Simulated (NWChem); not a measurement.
# Atomisation of cyclopentadiene (C$_{5}$H$_{6}$)

```xyz
11

C     -0.7318     0.0000    -0.9906
C     -1.1755     0.0000     0.2850
C      0.0000     0.0000     1.2097
C      1.1755     0.0000     0.2850
C      0.7318     0.0000    -0.9906
H     -1.3535     0.0000    -1.8880
H     -2.2158     0.0000     0.6134
H      0.0000    -0.8809     1.8794
H      0.0000     0.8809     1.8794
H      2.2158     0.0000     0.6134
H      1.3535     0.0000    -1.8880
```
Charge 0, spin multiplicity 1.

Everything below was run with NWChem. Structure: optimised with PBE0/def2-SVP, a minimum by its harmonic frequencies. It is one conformer; others weren't searched.

Basis set: def2-TZVP. The atomisation energy is electronic alone: no zero-point, thermal, spin-orbit or counterpoise terms. No value is extrapolated to the basis-set limit. Free atoms are single determinants with multiplicities C 3, H 2. Correlated methods freeze the same cores in atoms and molecule, 5 orbitals in all.

The cost column gives rough processor time relative to PBE0; each entry includes its own SCF. Costs are the molecule's.

B3LYP has NWChem's definition, with VWN1-RPA local correlation. GW and range-separated runs recompute their integrals, the others keep them in memory, which bears on the times. The stability of the SCF solutions was not checked. Open-shell Hartree-Fock references start from PBE0 orbitals; any time given for them includes that run.

| method | atomisation energy (kcal/mol) | relative cost |
|---|---|---|
| HF | 877.7 | under 3 |
| MP2 | ? | 7 |
| LDA (SVWN5) | 1355.0 | under 3 |
| BP86 | ? | under 3 |
| PBE0 | ? | 1 |
| PBE | 1211.9 | under 3 |
| B3LYP | 1171.2 | under 3 |
| r2SCAN | 1183.6 | under 3 |
| CAM-B3LYP | ? | 20 |

What belongs in the gaps?


- MP2, atomisation energy (kcal/mol): 1165.1
- BP86, atomisation energy (kcal/mol): 1214.4
- PBE0, atomisation energy (kcal/mol): 1191.8
- CAM-B3LYP, atomisation energy (kcal/mol): 1178.3
